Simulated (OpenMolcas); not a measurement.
# triplet AsH3, step by step

We compute a series of 8 runs (UHF/cc-pVTZ, CASSCF(8,7)/cc-pVTZ, CASPT2(8,7)/cc-pVTZ, CASPT2[IPEA 0](8,7)/cc-pVTZ, SC-NEVPT2(8,7)/cc-pVTZ, PC-NEVPT2(8,7)/cc-pVTZ, MC-PDFT[tPBE](8,7)/cc-pVTZ, MC-PDFT[ftPBE](8,7)/cc-pVTZ) of triplet AsH3. 

The results are computed with OpenMolcas 26.06.

## (1) The structure to begin with

AsH3 has 4 atoms, charge 0, and is taken as a triplet. As SMILES of the parent species, `[AsH3]`. Geometry: relaxed at PBE0-D4/def2-TZVP. That shape belongs to the parent species and isn't relaxed for this state.

Bond lengths: As1–H2 1.522 Å, As1–H3 1.522 Å, As1–H4 1.522 Å. Angles: H2–As1–H3 92.0°, H2–As1–H4 92.0°, H3–As1–H4 92.0°.

## (2) The energy at UHF/cc-pVTZ (run 1)

Input file step1.input:

```
>>> EXPORT MOLCAS_PRINT=2

&gateway
  baslib=$CurrDir
  coord
  4
  angstrom
  As      -0.215800       0.487600      -0.346000
  H        0.349900       0.630300       1.059400
  H       -1.068000      -0.705500       0.061100
  H        0.933900      -0.412500      -0.774500
  basis=cc-pVTZ
  group=NoSym

&seward

&scf
  uhf
  spin=3
  prorbitals=1 1
```

The basis set cc-pVTZ is read from a file made from the Basis Set Exchange's data (not shown).

Launch:

```sh
export MOLCAS_MEM=1860
pymolcas step1.input > step1.log
```

The log of the run (excerpt; [...] marks lines left out):

```text
--- Start Module: gateway ---
[...]
--- Stop Module: gateway /rc=_RC_ALL_IS_WELL_ ---
--- Start Module: seward ---
[...]
      Basis functions           85
--- Stop Module: seward /rc=_RC_ALL_IS_WELL_ ---
[...]
--- Start Module: scf ---
[...]
       Convergence after  33 Iterations
[...]
::    Total SCF energy                              -2235.7726693547
[...]
      Total spin, S                                     1.0063730444
[...]
      Total electronic charge=   36.000000
      Total            charge=   -0.000000
[...]
      Dipole Moment (debye):
      Origin of the operator (angstrom)=   -0.2046    0.4624   -0.3281
                   X= -1.3815E-01               Y=  1.5503E-01               Z= -1.3212E-01           Total=  2.4612E-01
      Quadrupole Moment (debye*angstrom):
[...]
--- Stop Module: scf /rc=_RC_ALL_IS_WELL_ ---
[...]
```

Wall time 11 s (1 thread of Arm Neoverse V2, shared host); peak memory 0.47 GiB.

## (3) A single-point energy at CASSCF(8,7)/cc-pVTZ (run 2)

Input file step2.input:

```
&gateway
baslib=$CurrDir
coord
4
angstrom
As      -0.215800       0.487600      -0.346000
H        0.349900       0.630300       1.059400
H       -1.068000      -0.705500       0.061100
H        0.933900      -0.412500      -0.774500
basis=cc-pVTZ
group=NoSym
&seward
&rasscf
fileorb=$CurrDir/step1.UnaOrb
spin=3
nactel=8 0 0
inactive=14
ras2=7
orblisting=Nothing
```

The basis set cc-pVTZ is read from a file made from the Basis Set Exchange's data (not shown).

Launch:

```sh
export MOLCAS_MEM=1860
pymolcas step2.input > step2.log
```

The log of the run (excerpt; [...] marks lines left out):

```text
--- Start Module: gateway ---
[...]
--- Stop Module: gateway /rc=_RC_ALL_IS_WELL_ ---
--- Start Module: seward ---
[...]
      Basis functions           85
--- Stop Module: seward /rc=_RC_ALL_IS_WELL_ ---
[...]
--- Start Module: rasscf ---
[...]
      Number of active orbitals                  7
[...]
      Spin quantum number                      1.0
[...]
      Active orbitals                            7
[...]
      Number of CSFs                           588
[...]
      Number of root(s) required                 1
[...]
      Convergence after 18 iterations
[...]
      printout of CI-coefficients larger than  0.05 for root  1
      energy=   -2235.800682
      conf/sym  1111111     Coeff  Weight
             1  222uu00  -0.98168 0.96369
             8  2u220u0  -0.08690 0.00755
            55  2u2u020  -0.05390 0.00290
           152  202uu20   0.06125 0.00375
      Natural orbitals and occupation numbers for root  1
      sym 1:   1.999016   1.966405   1.982028   1.009221   0.992976   0.040176   0.010178
      ************************************************************************************************************************
      *                                                    Final results                                                     *
[...]
::    RASSCF root number  1 Total energy:  -2235.80068246
[...]
      Total electronic charge=   36.000000
      Total            charge=   -0.000000
[...]
      Dipole Moment (debye):
      Origin of the operator (angstrom)=   -0.2046    0.4624   -0.3281
                   X=  2.3654E-02               Y=  7.0241E-02               Z= -3.2363E-02           Total=  8.0874E-02
      Quadrupole Moment (debye*angstrom):
[...]
--- Stop Module: rasscf /rc=_RC_ALL_IS_WELL_ ---
[...]
```

It took 9.3 s on 1 thread of Arm Neoverse V2, shared host; peak memory 0.47 GiB.

## (4) A single-point energy at CASPT2(8,7)/cc-pVTZ (run 3)

Input file step3.input:

```
&GATEWAY
 BasLib=$CurrDir
 Coord
 4
 angstrom
 As      -0.215800       0.487600      -0.346000
 H        0.349900       0.630300       1.059400
 H       -1.068000      -0.705500       0.061100
 H        0.933900      -0.412500      -0.774500
 Basis=cc-pVTZ
 Group=NoSym

&SEWARD

&RASSCF
 FileOrb=$CurrDir/step2.RasOrb
 Spin=3
 Nactel=8 0 0
 Inactive=14
 Ras2=7
 OrbListing=Nothing

&CASPT2
 IPEA=0.25
 Imaginary=0.1
 Frozen=9
```

The basis set cc-pVTZ is read from a file made from the Basis Set Exchange's data (not shown).

Launch:

```sh
export MOLCAS_MEM=1860
pymolcas step3.input > step3.log
```

The log of the run (excerpt; [...] marks lines left out):

```text
--- Start Module: gateway ---
[...]
--- Stop Module: gateway /rc=_RC_ALL_IS_WELL_ ---
[...]
      Basis functions           85
[...]
--- Start Module: rasscf ---
[...]
      Number of active orbitals                  7
[...]
      Spin quantum number                      1.0
[...]
      Active orbitals                            7
[...]
      Number of CSFs                           588
[...]
      Number of root(s) required                 1
[...]
      Convergence after  5 iterations
[...]
      printout of CI-coefficients larger than  0.05 for root  1
      energy=   -2235.800682
      conf/sym  1111111     Coeff  Weight
             1  222uu00  -0.98168 0.96369
             8  2u220u0  -0.08691 0.00755
            55  2u2u020  -0.05390 0.00290
           152  202uu20   0.06125 0.00375
      Natural orbitals and occupation numbers for root  1
      sym 1:   1.999016   1.966403   1.982027   1.009222   0.992975   0.040179   0.010179
      ************************************************************************************************************************
      *                                                    Final results                                                     *
[...]
::    RASSCF root number  1 Total energy:  -2235.80068246
[...]
      Total electronic charge=   36.000000
      Total            charge=   -0.000000
[...]
      Dipole Moment (debye):
      Origin of the operator (angstrom)=   -0.2046    0.4624   -0.3281
                   X=  2.3723E-02               Y=  7.0229E-02               Z= -3.2335E-02           Total=  8.0873E-02
      Quadrupole Moment (debye*angstrom):
[...]
--- Stop Module: rasscf /rc=_RC_ALL_IS_WELL_ ---
[...]
--- Start Module: caspt2 ---
[...]
 ###    WARNING: User changed nr of frozen orbitals.                         ###
 ###############################################################################
[...]
      E2 (Variational):          -0.1894889963
      Total energy:           -2235.9901714590
[...]
      Reference weight:           0.94183
[...]
::    CASPT2 Root  1     Total energy:  -2235.99017146
[...]
--- Stop Module: caspt2 /rc=_RC_ALL_IS_WELL_ ---
[...]
```

It took 6.9 s on 1 thread of Arm Neoverse V2, shared host; peak memory 0.47 GiB.

Runs 4 to 7 aren't shown in full; the table further down has their settings and results.

## (5) A single-point energy at MC-PDFT[ftPBE](8,7)/cc-pVTZ (run 8)

Input file step8.input:

```
>>> EXPORT MOLCAS_PRINT=2

&GATEWAY
  BASLIB = $CurrDir
  COORD
  4
  angstrom
  As      -0.215800       0.487600      -0.346000
  H        0.349900       0.630300       1.059400
  H       -1.068000      -0.705500       0.061100
  H        0.933900      -0.412500      -0.774500
  BASIS = cc-pVTZ
  GROUP = NoSym

&SEWARD

&RASSCF
  FILEORB = $CurrDir/step2.RasOrb
  SPIN = 3
  NACTEL = 8 0 0
  INACTIVE = 14
  RAS2 = 7
  ORBLISTING = Nothing

&MCPDFT
  KSDFT = FT:PBE
```

The basis set cc-pVTZ is read from a file made from the Basis Set Exchange's data (not shown).

Launch:

```sh
export MOLCAS_MEM=1860
pymolcas step8.input > step8.log
```

The log of the run (excerpt; [...] marks lines left out):

```text
--- Start Module: gateway ---
[...]
--- Stop Module: gateway /rc=_RC_ALL_IS_WELL_ ---
[...]
      Basis functions           85
[...]
--- Start Module: rasscf ---
[...]
      Number of active orbitals                  7
[...]
      Spin quantum number                      1.0
[...]
      Active orbitals                            7
[...]
      Number of CSFs                           588
[...]
      Number of root(s) required                 1
[...]
      Convergence after  5 iterations
[...]
      printout of CI-coefficients larger than  0.05 for root  1
      energy=   -2235.800682
      conf/sym  1111111     Coeff  Weight
             1  222uu00  -0.98168 0.96369
             8  2u220u0  -0.08691 0.00755
            55  2u2u020  -0.05390 0.00290
           152  202uu20   0.06125 0.00375
      Natural orbitals and occupation numbers for root  1
      sym 1:   1.999016   1.966403   1.982027   1.009222   0.992975   0.040179   0.010179
      ************************************************************************************************************************
      *                                                    Final results                                                     *
[...]
::    RASSCF root number  1 Total energy:  -2235.80068246
[...]
      Total electronic charge=   36.000000
      Total            charge=   -0.000000
[...]
      Dipole Moment (debye):
      Origin of the operator (angstrom)=   -0.2046    0.4624   -0.3281
                   X=  2.3723E-02               Y=  7.0229E-02               Z= -3.2335E-02           Total=  8.0873E-02
      Quadrupole Moment (debye*angstrom):
[...]
--- Stop Module: rasscf /rc=_RC_ALL_IS_WELL_ ---
[...]
--- Start Module: mcpdft ---
[...]
 ###    WARNING: Deprecation warning: KSDF should be replaced                ###
 ###    with FUNC keyword                                                    ###
 ###############################################################################
[...]
::    MCPDFT root number  1 Total energy:  -2237.39745752
--- Stop Module: mcpdft /rc=_RC_ALL_IS_WELL_ ---
[...]
```

Wall time 6.6 s (1 thread of Arm Neoverse V2, shared host); peak memory 0.47 GiB.

## (6) All runs side by side

```tsv
run	level	active rule	inactive	energy (Eh)	dipole moment (D) of the reference	wall time
1	UHF/cc-pVTZ	–	–	-2235.772669	0.25	11 s
2	CASSCF(8,7)/cc-pVTZ	full valence	14	-2235.800682	0.08	9.3 s
3	CASPT2(8,7)/cc-pVTZ	full valence	14	-2235.990171	0.08	6.9 s
4	CASPT2[IPEA 0](8,7)/cc-pVTZ	full valence	14	-2235.994715	0.08	7.2 s
5	SC-NEVPT2(8,7)/cc-pVTZ	full valence	14	-2235.974858	0.08	6.6 s
6	PC-NEVPT2(8,7)/cc-pVTZ	full valence	14	-2235.977012	0.08	6.9 s
7	MC-PDFT[tPBE](8,7)/cc-pVTZ	full valence	14	-2237.113002	0.08	6.6 s
8	MC-PDFT[ftPBE](8,7)/cc-pVTZ	full valence	14	-2237.397458	0.08	6.6 s
```

## (7) Outcome

| quantity | value |
| --- | --- |
| run 8, MC-PDFT[ftPBE](8,7)/cc-pVTZ: total energy | -2237.39746 Eh |
| run 8, MC-PDFT[ftPBE](8,7)/cc-pVTZ: dipole moment (CASSCF density) | 0.08 D |

**Reading.** Below the UHF energy at the same shape and in the same basis (cc-pVTZ): CASSCF(8,7) -28.0 mEh; CASPT2(8,7) -217.5 mEh; CASPT2[IPEA 0](8,7) -222.0 mEh; SC-NEVPT2(8,7) -202.2 mEh; PC-NEVPT2(8,7) -204.3 mEh. Active-space methods hold only the correlation inside their space unless a perturbation or CI step follows. All runs together took 61 s, the longest 11 s.
